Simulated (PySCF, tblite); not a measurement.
**C5H9BO3: geometry, infrared bands and NMR shifts**

Wanted: the infrared bands and NMR shifts of C5H9BO3 (`C[C@@H]1CC(B(O)O)=CO1`), by calculation.

Computed with tblite 0.8.0 and PySCF 2.14.0, with density-fitted response routines of our own, on a single molecule in the gas phase. Atoms are numbered from 0 throughout.

**1. Starting geometry**

18 atoms, charge 0, multiplicity 1; geometry from: force field or distance geometry start.

Bonds of the start (Å): C0–C1 1.49, C1–C2 1.55, C2–C3 1.51, C3–B4 1.56, B4–O5 1.47, B4–O6 1.46, C3–C7 1.33, C7–O8 1.39, O8–C1 1.43, C0–H9 1.11, C0–H10 1.12, C0–H11 1.10, C1–H12 1.08, C2–H13 1.09, C2–H14 1.11, O5–H15 1.00, O6–H16 0.98, C7–H17 1.08.

**2. Relaxing the molecule with GFN2-xTB**

The job: settings as JSON, then the geometry in Å.

```
{"job": {"kind": "relax", "xc": "GFN2-xTB", "basis": "xTB"}, "charge": 0, "multiplicity": 1}
C     -2.728800    -0.465300    -0.162900
C     -1.452500     0.096800    -0.676200
C     -0.266200    -0.633900    -0.004200
C      0.776700     0.437100    -0.179900
B      2.303600     0.131300    -0.201000
O      3.257600     1.131800    -0.687400
O      2.787000    -1.239500    -0.042400
C      0.186600     1.626700    -0.270200
O     -1.188100     1.416000    -0.188600
H     -3.545200     0.248900    -0.419900
H     -2.721500    -0.505300     0.952100
H     -2.903900    -1.487100    -0.540500
H     -1.335300     0.090500    -1.745900
H     -0.015300    -1.576500    -0.489000
H     -0.430600    -0.727400     1.089100
H      4.170900     0.726800    -0.594900
H      2.391400    -1.830100    -0.712500
H      0.704900     2.565400    -0.402100
```

Run with:

```sh
$ OMP_NUM_THREADS=1 python probes_run.py task.json out
```

The driver reads the jobs from task.json and runs them one after another.

What it wrote:

```text
step      E/eV     max force
  0    -782.41431    3.254
  1    -782.92070    1.856
  2    -783.12689    1.128
  3    -783.19161    0.657
  4    -783.27568    0.646
  5    -783.31094    0.663
  6    -783.37929    0.790
  7    -783.42635    0.846
  8    -783.47554    0.732
  9    -783.51593    0.510
 10    -783.55263    0.484
 11    -783.58080    0.413
 12    -783.58605    1.153
 13    -783.60835    0.354
 14    -783.61633    0.208
 15    -783.62698    0.145
 16    -783.63067    0.156
 17    -783.63693    0.169
 18    -783.64085    0.179
 19    -783.64554    0.191
 20    -783.65027    0.189
 21    -783.65549    0.193
 22    -783.66029    0.158
 23    -783.66486    0.173
 24    -783.66947    0.182
 25    -783.67467    0.195
 26    -783.68036    0.212
 27    -783.68588    0.173
 28    -783.69099    0.175
 29    -783.69555    0.161
 30    -783.70026    0.160
 31    -783.70637    0.168
 32    -783.71364    0.196
 33    -783.72065    0.185
 34    -783.72571    0.169
 35    -783.72943    0.148
 36    -783.73358    0.156
 37    -783.73810    0.156
 38    -783.74232    0.211
 39    -783.74650    0.251
 40    -783.75142    0.243
 41    -783.75633    0.137
 42    -783.75995    0.135
 43    -783.76235    0.160
 44    -783.76441    0.135
 45    -783.76697    0.116
 46    -783.76982    0.119
 47    -783.77150    0.100
 48    -783.77322    0.091
 49    -783.77499    0.088
 50    -783.77683    0.096
 51    -783.77819    0.110
 52    -783.77930    0.103
 53    -783.78070    0.085
 54    -783.78267    0.084
 55    -783.78490    0.095
 56    -783.78679    0.119
 57    -783.78815    0.072
 58    -783.78925    0.092
 59    -783.79035    0.105
 60    -783.79136    0.087
 61    -783.79210    0.053
 62    -783.79273    0.056
 63    -783.79354    0.061
 64    -783.79438    0.067
 65    -783.79525    0.069
 66    -783.79637    0.074
 67    -783.79811    0.096
 68    -783.80042    0.100
 69    -783.80255    0.094
 70    -783.80380    0.061
 71    -783.80441    0.053
 72    -783.80487    0.050
 73    -783.80521    0.038
 74    -783.80545    0.037
 75    -783.80565    0.040
 76    -783.80590    0.044
 77    -783.80618    0.034
 78    -783.80638    0.028
 79    -783.80655    0.025
 80    -783.80675    0.032
 81    -783.80699    0.044
 82    -783.80722    0.040
 83    -783.80740    0.033
 84    -783.80754    0.027
 85    -783.80772    0.034
 86    -783.80791    0.040
 87    -783.80806    0.032
 88    -783.80815    0.014
 89    -783.80819    0.013
 90    -783.80822    0.019
 91    -783.80825    0.019
 92    -783.80828    0.012
 93    -783.80830    0.012
 94    -783.80833    0.014
 95    -783.80836    0.015
 96    -783.80838    0.013
 97    -783.80839    0.010
 98    -783.80841    0.011
 99    -783.80843    0.014
100    -783.80845    0.014
101    -783.80848    0.013
102    -783.80851    0.017
103    -783.80856    0.026
104    -783.80865    0.035
105    -783.80877    0.035
106    -783.80888    0.023
107    -783.80895    0.018
108    -783.80900    0.019
109    -783.80905    0.024
110    -783.80912    0.029
111    -783.80920    0.022
112    -783.80927    0.023
113    -783.80934    0.021
114    -783.80939    0.016
115    -783.80942    0.015
116    -783.80944    0.009
```

Relaxation path: (not every step is listed)

```tsv
step	energy from step 0 (eV)	largest force (eV/Å)
0	0.0000	3.2540
1	-0.5064	1.8565
2	-0.7126	1.1283
3	-0.7773	0.6573
4	-0.8614	0.6457
5	-0.8966	0.6627
6	-0.9650	0.7902
7	-1.0120	0.8465
8	-1.0612	0.7317
18	-1.2265	0.1788
28	-1.2767	0.1752
38	-1.3280	0.2111
48	-1.3589	0.0908
58	-1.3749	0.0919
68	-1.3861	0.1001
78	-1.3921	0.0284
88	-1.3938	0.0136
98	-1.3941	0.0108
108	-1.3947	0.0188
111	-1.3949	0.0222
112	-1.3950	0.0228
113	-1.3950	0.0212
114	-1.3951	0.0161
115	-1.3951	0.0149
116	-1.3951	0.0090
```

Distances of close pairs at the start and the end, largest changes first:

```tsv
bond	before (Å)	after (Å)	change (Å)
B4–O5	1.466	1.353	-0.112
B4–O6	1.462	1.368	-0.094
O5–H15	1.003	0.958	-0.045
C7–O8	1.393	1.349	-0.044
C0–C1	1.486	1.525	+0.039
C0–H10	1.116	1.088	-0.028
C0–H9	1.115	1.087	-0.028
O6–H16	0.977	0.955	-0.022
```

The final coordinates are the input of the step that follows.

**3. Vibrational analysis with GFN2-xTB**

The job: settings as JSON, then the geometry in Å.

```
{"job": {"kind": "ir", "xc": "GFN2-xTB", "basis": "xTB"}, "charge": 0, "multiplicity": 1}
C     -2.556698    -0.225364     0.255801
C     -1.532127    -0.010525    -0.852866
C     -0.222745    -0.796162    -0.621902
C      0.803103     0.310461    -0.453479
B      2.312736     0.117801    -0.139744
O      3.099085     1.211679    -0.011507
O      2.897016    -1.109302     0.014405
C      0.154548     1.466236    -0.629143
O     -1.164810     1.376230    -0.896347
H     -3.412945     0.425405     0.099833
H     -2.113509     0.010249     1.220803
H     -2.891816    -1.259375     0.257679
H     -1.985930    -0.249734    -1.822090
H      0.020031    -1.440199    -1.470692
H     -0.295446    -1.422311     0.270798
H      4.013846     0.997793     0.177635
H      2.316871    -1.861294    -0.084286
H      0.550030     2.464730    -0.591315
```

What it wrote:

```text
mode    cm-1     km/mol
  1      46.4      0.26
  2      66.1      0.61
  3     118.9      0.26
  4     168.0      0.46
  5     215.1      0.21
  6     299.6      4.89
  7     330.4      8.01
  8     397.7      4.32
  9     420.0      4.33
 10     479.9      8.28
 11     526.9     63.32
 12     550.4     22.67
 13     560.8     11.25
 14     618.7    324.07
 15     716.4      1.07
 16     839.1      1.86
 17     853.0      2.91
 18     867.1     17.67
 19     933.4      5.09
 20     945.1     21.38
 21     949.1    119.48
 22     954.6    180.77
 23    1064.1     10.37
 24    1070.3      0.23
 25    1090.1     50.93
 26    1118.2    409.37
 27    1129.6     26.57
 28    1182.2      7.89
 29    1198.0     33.64
 30    1245.7    263.42
 31    1260.3    224.70
 32    1290.5     63.57
 33    1312.9     25.02
 34    1334.1    148.37
 35    1397.0      6.61
 36    1475.4      0.40
 37    1482.1      4.73
 38    1495.0      4.11
 39    1643.8    325.40
 40    2905.8     39.38
 41    2940.0     55.06
 42    2964.3     36.88
 43    3037.6     22.24
 44    3041.0     32.67
 45    3049.8     18.73
 46    3144.3     14.29
 47    3613.0     21.06
 48    3664.8     10.79
```

Which atoms move in the most intense modes:

```tsv
cm⁻¹	km/mol	atoms
619	324.1	H15 56 %, B4 24 %, O5 11 %
949	119.5	H15 29 %, O5 20 %, H16 12 %, C2 10 %
955	180.8	H16 60 %, H15 23 %, O6 13 %
1118	409.4	O8 27 %, C7 21 %
1246	263.4	B4 37 %, H13 13 %, H14 13 %, H12 11 %
1260	224.7	B4 36 %, H13 15 %, C2 15 %, H14 11 %
1334	148.4	B4 41 %, C3 24 %
1644	325.4	C3 50 %, C7 45 %
```

**4. NMR shieldings: PBE0/pcSseg-1**

The job, as its differences from that of step 3:

```diff
@@ -1,2 +1,2 @@
-{"job": {"kind": "ir", "xc": "GFN2-xTB", "basis": "xTB"}, "charge": 0, "multiplicity": 1}
+{"job": {"kind": "nmr", "xc": "PBE0", "basis": "pcSseg-1"}, "charge": 0, "multiplicity": 1}
 C     -2.556698    -0.225364     0.255801
```

With the program's defaults for keys left out, this is: GIAO PBE0/pcSseg-1 NMR shielding, non-relativistic, gas phase.

What it wrote:

```text
coarse grid: 15360 points
cycle   1  E = -445.7627791992  dE =  1.458e+00  |g| = 9.785e-01  |ddm| = 3.775e+00
cycle   2  E = -445.6350788148  dE =  1.277e-01  |g| = 1.313e+00  |ddm| = 1.492e+00
cycle   3  E = -445.9376750582  dE = -3.026e-01  |g| = 1.095e-01  |ddm| = 8.908e-01
cycle   4  E = -445.9396924045  dE = -2.017e-03  |g| = 5.325e-02  |ddm| = 1.210e-01
cycle   5  E = -445.9402432967  dE = -5.509e-04  |g| = 2.147e-02  |ddm| = 5.764e-02
cycle   6  E = -445.9403414528  dE = -9.816e-05  |g| = 4.829e-03  |ddm| = 2.207e-02
cycle   7  E = -445.9403467016  dE = -5.249e-06  |g| = 7.939e-04  |ddm| = 4.622e-03
final grid: 149224 points
cycle   8  E = -446.0223772255  dE = -4.466e-05  |g| = 1.320e-02  |ddm| = 3.299e-02
cycle   9  E = -446.0223345053  dE =  4.272e-05  |g| = 2.027e-02  |ddm| = 2.115e-02
cycle  10  E = -446.0224100549  dE = -7.555e-05  |g| = 2.366e-03  |ddm| = 1.354e-02
cycle  11  E = -446.0224113536  dE = -1.299e-06  |g| = 3.834e-04  |ddm| = 2.354e-03
cycle  12  E = -446.0224113814  dE = -2.780e-08  |g| = 1.638e-04  |ddm| = 4.310e-04
cycle  13  E = -446.0224113874  dE = -6.052e-09  |g| = 3.501e-05  |ddm| = 1.521e-04
cycle  14  E = -446.0224113877  dE = -2.493e-10  |g| = 1.199e-05  |ddm| = 3.868e-05
converged SCF energy = -446.0224113877

GIAO shielding tensors (ppm)
atom      isotropic    diamagn.    paramagn.     s11        s22        s33       span
  0 C      161.284     247.839     -86.555    142.444    157.962    183.445     41.001
  1 C      106.159     247.580    -141.421     64.596     95.357    158.524     93.928
  2 C      145.248     251.656    -106.408    120.377    147.855    167.512     47.135
  3 C       82.213     261.357    -179.144     -3.505    107.286    142.858    146.363
  4 B       74.950     194.733    -119.783     63.136     68.388     93.327     30.191
  5 O      232.340     384.978    -152.638    140.622    274.797    281.599    140.977
  6 O      219.978     387.936    -167.959    122.497    264.962    272.475    149.978
  7 C       20.205     252.669    -232.464    -83.872     56.895     87.591    171.462
  8 O      150.003     400.062    -250.060     77.350    160.017    212.641    135.291
  9 H       30.123      28.551       1.572     25.772     27.783     36.813     11.041
 10 H       30.446      31.051      -0.604     26.808     29.780     34.752      7.944
 11 H       30.770      29.445       1.326     26.741     28.544     37.026     10.285
 12 H       26.854      30.855      -4.001     24.491     25.064     31.006      6.515
 13 H       28.789      32.390      -3.600     24.363     27.977     34.028      9.665
 14 H       29.565      34.074      -4.510     24.916     30.183     33.595      8.679
 15 H       27.940      28.701      -0.761     21.812     23.648     38.360     16.547
 16 H       27.921      33.787      -5.866     20.848     26.667     36.247     15.399
 17 H       24.829      31.357      -6.528     22.197     24.737     27.554      5.357
```

Wall time 75 s (1 thread of Arm Neoverse N1, shared host); peak memory 0.86 GiB.

Shifts follow as δ = σ(reference) − σ, with reference shieldings (ppm) from runs at the same level and on the same kind of geometry: 1H TMS 31.72, 13C TMS 186.9, 17O H2O 336.1, 11B BF3·OEt2 100.1. The references are single molecules in the gas phase, so shifts against H2O, NH3, PH3, H3PO4 or CFCl3 are not on the usual liquid scales and can be off by tens of ppm. Atoms listed in one row are averaged.

```tsv
atoms	environment	σ (ppm)	δ (ppm)	δ scaled to CDCl3
C7	alkene carbon bearing oxygen	20.2	166.7	160.8
C3	β carbon of an enol-ether or enamine type C=C	82.2	104.7	100.3
C1	sp3 CH bonded to O	106.2	80.8	76.9
C2	allylic sp3 CH2	145.2	41.7	38.8
C0	methyl carbon	161.3	25.6	23.1
H17	hydrogen on an alkene carbon bearing oxygen	24.83	6.89	6.60
H12	hydrogen on an sp3 CH bonded to O	26.85	4.86	4.69
H15, H16	hydrogen on an oxygen bonded to B	27.93	3.79	–
H13	hydrogen on an allylic sp3 CH2	28.79	2.93	2.87
H14	hydrogen on an allylic sp3 CH2	29.56	2.15	2.13
H9, H10, H11	hydrogen on a methyl carbon	30.45	1.27	1.30
B4	boron bonded to C, 2 O	75.0	25.1	–
O8	ether oxygen	150.0	186.1	–
O5, O6	oxygen bonded to B, H	226.2	109.9	–
```

The scaled column applies a straight-line fit of computed shieldings to shifts measured in CDCl3 (root-mean-square error 0.16 ppm for H, 1.9 ppm for C).

The run also stored atomic charges by several schemes (e):

```tsv
atoms	Mulliken	IAO	Hirshfeld	ESP fit
C0	-0.22	-0.43	-0.12	-0.62
C1	0.00	0.09	0.06	0.56
C2	-0.17	-0.28	-0.08	-0.36
C3	-0.50	-0.26	-0.13	-0.27
B4	0.60	0.48	0.22	0.68
O5, O6	-0.42	-0.56	-0.27	-0.75
C7	0.25	0.10	0.04	0.07
O8	-0.45	-0.34	-0.11	-0.39
```

Mayer bond orders: C0–C1 1.04, C1–C2 1.02, C2–C3 1.04, C3–B4 0.92, B4–O5 1.25, B4–O6 1.19, C3–C7 1.76, C7–O8 1.06, O8–C1 0.86.

Ring of atoms C1, C2, C3, C7, O8: NICS(0) -4.0, NICS(1) -2.5, NICS(1)zz -2.8 ppm (means of both faces).

Orbitals, density, ELF and potential are computed afterwards from the orbital file.

Frontier orbitals at PBE0/pcSseg-1, with the share of their density that lies nearest to each atom:

```tsv
orbital	energy (eV)	lies on
HOMO	-6.26	C3 36 %; O8 24 %; C7 16 %
LUMO	0.04	C7 31 %; B4 20 %; C3 17 %
```

ELF in a plane through or near 9 of the atoms.

Ten even steps from ' ' (0.00) to '@' (1.00):
```
                                                        
                                                        
                                                        
                      **%%**                            
                    --@@@@@@    ....                    
            ::==--  ..@@@@@@....++++..                  
          ..++%%%%..  --%%**==++%%**..  --++..          
        ==++##%%%%::  ..**++++++##--  --@@@@%%..        
      --%%@@@@++##----++%%%%::..::..::%%@@@@@@==        
      ..%%@@##**++..##%%--**....==%%##==@@@@%%::        
        ....  ::..==**%%**##==--==##++::**==..          
            ::**%%##::::::++%%##....++@@@@##..          
          ++%%##..##--  ..%%@@@@::  ++@@@@@@--          
          ==##%%##@@%%..  %%@@@@--  ::@@@@%%..          
          ..----++@@%%::  --%%##..    ::--              
                ..##**      ....                        
                                                        
                                                        
                                                        
                                                        
```
The map spans 13.4 Å across and 10.1 Å up, centred on the molecule. Atoms in the plane (x, y in Å): C0 (2.6, -0.1), B4 (-2.3, -0.1), O5 (-3.2, 1.0), O6 (-2.8, -1.3), H9 (3.4, 0.6), H11 (3.0, -1.1), H14 (0.4, -1.4), H15 (-4.1, 0.7), H16 (-2.2, -2.0).

On the surface of density 0.002 e/bohr³ the electrostatic potential runs from -1.35 V near O5 to 2.18 V near H16.

**5. Results**

```
                                                               quantity                                   value
                              strongest single infrared mode (GFN2-xTB)                   1118 cm⁻¹, 409 km/mol
                                           zero-point energy (GFN2-xTB)                           88.6 kcal/mol
                                 13C shifts against TMS (PBE0/pcSseg-1)      166.7, 104.7, 80.8, 41.7, 25.6 ppm
 1H shifts against TMS (PBE0/pcSseg-1, means over atoms taken as alike)  6.89, 4.86, 3.79, 2.93, 2.15, 1.27 ppm
                            11B shifts against BF3·OEt2 (PBE0/pcSseg-1)                                25.1 ppm
17O shifts against H2O (PBE0/pcSseg-1, means over atoms taken as alike)                        186.1, 109.9 ppm
                                  surface potential, least and greatest                      -1.35 V and 2.18 V
```

**Reading.** The optimisation took 116 steps and gained 1.395 eV; among the close pairs (by a distance rule), B4–O5 changed most, from 1.466 to 1.353 Å. All 48 modes are real, so the xTB geometry is a minimum. The strongest single mode, at 1118 cm⁻¹, is spread over many atoms; the largest shares are those of O8, C7. Unscaled tight-binding wavenumbers are off by several per cent, some by more. Its intensities can rank the bands wrongly. C7 (alkene carbon bearing oxygen) lies farthest downfield among carbon, at 166.7 ppm; an sp2 carbon further deshielded by the attached heteroatom. The most deshielded hydrogen is H17 (hydrogen on an alkene carbon bearing oxygen), at 6.89 ppm: olefinic region. At PBE0/pcSseg-1: The largest span, 171 ppm, is at C7, where the paramagnetic term is -232 ppm.
